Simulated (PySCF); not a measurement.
**triplet CH2BrI: levels of theory compared**

Wanted: a comparison of 6 runs (UHF/STO-3G, U-r2SCAN/def2-SVP, UB3LYP/def2-SVP, UBHLYP/def2-SVP, UM06-L/def2-SVP, UPBE0/def2-SVP) of triplet CH2BrI. Input form: a Python script.

Program for the calculation: PySCF 2.14.0.

1 further run of the same task is left out (it didn't finish).

## Step 1: The system as given

The species is CH2BrI (5 atoms), meant as a triplet with charge 0. SMILES of the parent species: `BrCI`. The shape is that of a PBE0-D4/def2-TZVP optimisation. That shape belongs to the parent species and isn't relaxed for this state.

Bond lengths: Br1–C2 1.920 Å, C2–I3 2.126 Å, C2–H4 1.084 Å, C2–H5 1.084 Å. Angles: Br1–C2–I3 114.5°, Br1–C2–H4 108.0°, Br1–C2–H5 108.0°, I3–C2–H4 107.3°, I3–C2–H5 107.3°, H4–C2–H5 111.8°.

## Step 2: The energy at UHF/STO-3G (run 1)

calc.py

```python
from pyscf import gto

mol = gto.Mole()
mol.atom = '''
Br    -1.807600    -0.091200     0.355300
C      0.027600     0.081600    -0.181200
I      1.424400    -0.779400     1.170600
H      0.257900     1.138200    -0.252900
H      0.147500    -0.422800    -1.133000
'''
mol.spin = 2
mol.basis = 'sto-3g'
mol.verbose = 4
mol.max_memory = 1860
mol.build()

hf = mol.UHF()
hf.conv_tol = 1e-10
hf.kernel()
if not hf.converged:
    hf = hf.newton().run(hf.mo_coeff, hf.mo_occ)

e_final = hf.e_tot
print('E(%s) = %.9f' % ('HF', e_final))
```

Started as:

```bash
$ OMP_NUM_THREADS=1 python calc.py
```

What it wrote:

```text
PySCF version 2.14.0

[INPUT] num. atoms = 5
[INPUT] num. electrons = 96
[INPUT] charge = 0
[INPUT] spin (= nelec alpha-beta = 2S) = 2
[INPUT] symmetry False subgroup None
[INPUT] Mole.unit = angstrom
[INPUT] Symbol           X                Y                Z      unit          X                Y                Z       unit  Magmom
[INPUT]  1 Br    -1.807600000000  -0.091200000000   0.355300000000 AA   -3.415868942764  -0.172343022560   0.671419692058 Bohr   0.0
[INPUT]  2 C      0.027600000000   0.081600000000  -0.181200000000 AA    0.052156441038   0.154201651765  -0.342418373771 Bohr   0.0
[INPUT]  3 I      1.424400000000  -0.779400000000   1.170600000000 AA    2.691725891830  -1.472852541486   2.212113401416 Bohr   0.0
[INPUT]  4 H      0.257900000000   1.138200000000  -0.252900000000 AA    0.487360367525   2.150886274980  -0.477911736903 Bohr   0.0
[INPUT]  5 H      0.147500000000  -0.422800000000  -1.133000000000 AA    0.278734603373  -0.798976205466  -2.141059699132 Bohr   0.0

[... 27 lines left out ...]
WARN: HOMO -0.21826878942881 >= LUMO -0.620277345954626
[... 62 lines left out ...]
converged SCF energy = -9433.71790053715  <S^2> = 2.006658  2S+1 = 3.0044354
E(HF) = -9433.717900537
```

Run time: 1.1 s. Hardware: 1 thread of Intel Xeon Platinum 8559C (Emerald Rapids), shared host; peak memory 0.13 GiB.

## Step 3: The energy at U-r2SCAN/def2-SVP (core potential) (run 2)

mol.xyz

```xyz
5
CH2BrI
Br    -1.807600    -0.091200     0.355300
C      0.027600     0.081600    -0.181200
I      1.424400    -0.779400     1.170600
H      0.257900     1.138200    -0.252900
H      0.147500    -0.422800    -1.133000
```

run.py

```python
from pyscf import gto, dft

mol = gto.M(
    atom='mol.xyz',
    max_memory=1860,
    spin=2,
    basis='def2-svp',
    ecp={'I': 'def2-svp'},
    verbose=3,
)

mf = dft.UKS(mol, xc='r2scan')
mf.grids.level = 5
mf.conv_tol = 1e-10
mf.kernel()
if not mf.converged:
    mf = mf.newton().run(mf.mo_coeff, mf.mo_occ)

etot = mf.e_tot
print('Final energy', etot)
```

Started as:

```bash
$ OMP_NUM_THREADS=1 python run.py
```

What it wrote:

```text
WARN: HOMO -0.568659301785944 >= LUMO -0.575965883091404

WARN: HOMO 0.0130428459928495 >= LUMO -0.0341447491614234

WARN: HOMO -0.149636535258652 >= LUMO -0.16414240507541

WARN: HOMO -0.0625283304070692 >= LUMO -0.217734092043158

WARN: HOMO -0.105236878415465 >= LUMO -0.22802853483773

WARN: HOMO -0.0981952293962252 >= LUMO -0.240201104754472

WARN: HOMO -0.0948868367638198 >= LUMO -0.23323585274082

WARN: HOMO -0.10018729479463 >= LUMO -0.238887864401463

WARN: HOMO -0.100032288803597 >= LUMO -0.23797762385425

WARN: HOMO -0.10053760674267 >= LUMO -0.238427070855104

WARN: HOMO -0.100692272526629 >= LUMO -0.238518380040468

WARN: HOMO -0.100723145836412 >= LUMO -0.238534088083708

WARN: HOMO -0.100725923555196 >= LUMO -0.238519354371826

WARN: HOMO -0.100723805893672 >= LUMO -0.238514378241402

WARN: HOMO -0.100728067345109 >= LUMO -0.238514414815528

WARN: HOMO -0.100729934499959 >= LUMO -0.238514690813991

WARN: HOMO -0.100730116843224 >= LUMO -0.238515760605999

WARN: HOMO -0.10072967935757 >= LUMO -0.238514534139365

WARN: HOMO -0.100729848519236 >= LUMO -0.238514642956623

WARN: HOMO -0.100730640040041 >= LUMO -0.238515649275735

converged SCF energy = -2910.74065562627  <S^2> = 2.0052551  2S+1 = 3.0035013
Final energy -2910.740655626273
```

Wall time 39 s (1 thread of Intel Xeon Platinum 8559C (Emerald Rapids), shared host); peak memory 0.48 GiB.

Run 3 isn't shown in full; the table further down has it.

## Step 4: A single-point energy at UBHLYP/def2-SVP (core potential) (run 4)

calc.py

```python
from pyscf import gto, dft

mol = gto.Mole()
mol.atom = '''
Br      -1.807600      -0.091200       0.355300
C        0.027600       0.081600      -0.181200
I        1.424400      -0.779400       1.170600
H        0.257900       1.138200      -0.252900
H        0.147500      -0.422800      -1.133000
'''
mol.ecp = {'I': 'def2-svp'}
mol.charge = 0
mol.basis = 'def2-svp'
mol.max_memory = 1860
mol.verbose = 4
mol.spin = 2
mol.build()

ks = dft.UKS(mol)
ks.xc = 'bhandhlyp'
ks.grids.level = 5
ks.conv_tol = 1e-10
ks.kernel()
if not ks.converged:
    ks = ks.newton().run(ks.mo_coeff, ks.mo_occ)

e_final = ks.e_tot
print('E(%s) = %.9f' % ('BHLYP', e_final))
```

Started as:

```bash
$ OMP_NUM_THREADS=1 python calc.py
```

What it wrote:

```text
PySCF version 2.14.0

[INPUT] num. atoms = 5
[INPUT] num. electrons = 68
[INPUT] charge = 0
[INPUT] spin (= nelec alpha-beta = 2S) = 2
[INPUT] symmetry False subgroup None
[INPUT] Mole.unit = angstrom
[INPUT] Symbol           X                Y                Z      unit          X                Y                Z       unit  Magmom
[INPUT]  1 Br    -1.807600000000  -0.091200000000   0.355300000000 AA   -3.415868942764  -0.172343022560   0.671419692058 Bohr   0.0
[INPUT]  2 C      0.027600000000   0.081600000000  -0.181200000000 AA    0.052156441038   0.154201651765  -0.342418373771 Bohr   0.0
[INPUT]  3 I      1.424400000000  -0.779400000000   1.170600000000 AA    2.691725891830  -1.472852541486   2.212113401416 Bohr   0.0
[INPUT]  4 H      0.257900000000   1.138200000000  -0.252900000000 AA    0.487360367525   2.150886274980  -0.477911736903 Bohr   0.0
[INPUT]  5 H      0.147500000000  -0.422800000000  -1.133000000000 AA    0.278734603373  -0.798976205466  -2.141059699132 Bohr   0.0

[... 47 lines left out ...]
[... the frontier-level lines of each cycle are left out ...]
[... 15 lines left out ...]
[... 11 lines left out ...]
[... 11 lines left out ...]
[... 11 lines left out ...]
[... 11 lines left out ...]
[... 5 lines left out ...]

cycle= 14 E= -2910.565202408  delta_E= -8.5e-09  |g|= 3.01e-05  |ddm|= 0.000381


cycle= 15 E= -2910.56520241046  delta_E= -2.46e-09  |g|= 8.3e-06  |ddm|= 0.000214


cycle= 16 E= -2910.56520241061  delta_E= -1.49e-10  |g|= 3.93e-06  |ddm|= 3.7e-05


cycle= 17 E= -2910.56520241064  delta_E= -3.05e-11  |g|= 1.52e-06  |ddm|= 2.72e-05


Extra cycle  E= -2910.56520241064  delta_E= -4.09e-12  |g|= 1.39e-06  |ddm|= 5.49e-06
converged SCF energy = -2910.56520241064  <S^2> = 2.0068568  2S+1 = 3.0045677
E(BHLYP) = -2910.565202411
```

It took 20 s on 1 thread of Intel Xeon Platinum 8559C (Emerald Rapids), shared host; peak memory 0.44 GiB.

Run 5 isn't shown in full; the table further down has it.

## Step 5: A single-point energy at UPBE0/def2-SVP (core potential) (run 6)

calc.py

```python
from pyscf import gto, dft

system = gto.Mole()
system.atom = '''
Br    -1.807600    -0.091200     0.355300
C      0.027600     0.081600    -0.181200
I      1.424400    -0.779400     1.170600
H      0.257900     1.138200    -0.252900
H      0.147500    -0.422800    -1.133000
'''
system.charge = 0
system.basis = 'def2-svp'
system.spin = 2
system.max_memory = 1860
system.verbose = 3
system.ecp = {'I': 'def2-svp'}
system.build()

mf = dft.UKS(system)
mf.xc = 'pbe0'
mf.grids.level = 5
mf.conv_tol = 1e-10
mf.kernel()
if not mf.converged:
    mf = mf.newton().run(mf.mo_coeff, mf.mo_occ)

energy = mf.e_tot
print(f'total energy: {energy:.8f} hartree')
```

Started as:

```bash
$ OMP_NUM_THREADS=1 python calc.py
```

What it wrote:

```text
WARN: HOMO -0.585837969661918 >= LUMO -0.586804831021378

WARN: HOMO -0.0194522704104259 >= LUMO -0.0211273403777792

WARN: HOMO -0.144875611301685 >= LUMO -0.18300332518472

WARN: HOMO -0.0770966434075859 >= LUMO -0.21498197151675

WARN: HOMO -0.126858504024376 >= LUMO -0.225216256867925

WARN: HOMO -0.124943179131101 >= LUMO -0.228189498414228

WARN: HOMO -0.129834031259605 >= LUMO -0.217909371833984

WARN: HOMO -0.13116308551183 >= LUMO -0.216533253525541

WARN: HOMO -0.131105833022083 >= LUMO -0.215279173389369

WARN: HOMO -0.131371688075269 >= LUMO -0.214801225135311

WARN: HOMO -0.131497774608015 >= LUMO -0.214796046131539

WARN: HOMO -0.131579363941768 >= LUMO -0.214923006623856

WARN: HOMO -0.13154907493756 >= LUMO -0.214878388961843

WARN: HOMO -0.131557117488818 >= LUMO -0.214882874047561

WARN: HOMO -0.131557492088632 >= LUMO -0.214885232242374

WARN: HOMO -0.1315597215088 >= LUMO -0.214886686342204

WARN: HOMO -0.131558968746013 >= LUMO -0.21488607151344

converged SCF energy = -2910.32273089243  <S^2> = 2.0044578  2S+1 = 3.0029704
total energy: -2910.32273089 hartree
```

It took 20 s on 1 thread of Intel Xeon Platinum 8559C (Emerald Rapids), shared host; peak memory 0.44 GiB.

## Step 6: Overview of the runs

```tsv
run	level	core potential	integration grid	energy (Eh)	dipole moment (D)	HOMO energy (eV)	⟨S²⟩	wall time
1	UHF/STO-3G	–	–	-9433.717901	3.30	-2.88	2.007	1.1 s
2	U-r2SCAN/def2-SVP (core potential)	def2-svp	5	-2910.740656	1.46	-2.74	2.005	39 s
3	UB3LYP/def2-SVP (core potential)	def2-svp	5	-2910.775261	1.57	-3.25	2.003	21 s
4	UBHLYP/def2-SVP (core potential)	def2-svp	5	-2910.565202	2.21	-4.52	2.007	20 s
5	UM06-L/def2-SVP (core potential)	def2-svp	5	-2910.728797	1.09	-2.55	2.005	49 s
6	UPBE0/def2-SVP (core potential)	def2-svp	5	-2910.322731	1.92	-3.58	2.004	20 s
```

## Step 7: What came out

| quantity | value |
| --- | --- |
| run 6: total energy | -2910.32273 Eh |
| run 6: dipole moment | 1.92 D |
| run 6: HOMO energy (highest over α and β) | -3.58 eV |
| run 6: ⟨S²⟩ | 2.004 |

The dipole moment (its size) runs from 1.09 D (UM06-L/def2-SVP) to 3.30 D (UHF/STO-3G). The two ends differ in method and basis and core potential. Totals of different functionals can't be ranked against each other. Some runs of one species differ in core potentials or relativity; totals across that change don't compare. In run 1 the basis is minimal, so the values are rough. In run 1 relativity is left out where basis or elements ask for it. All runs together took 2.5 min, the longest 49 s.
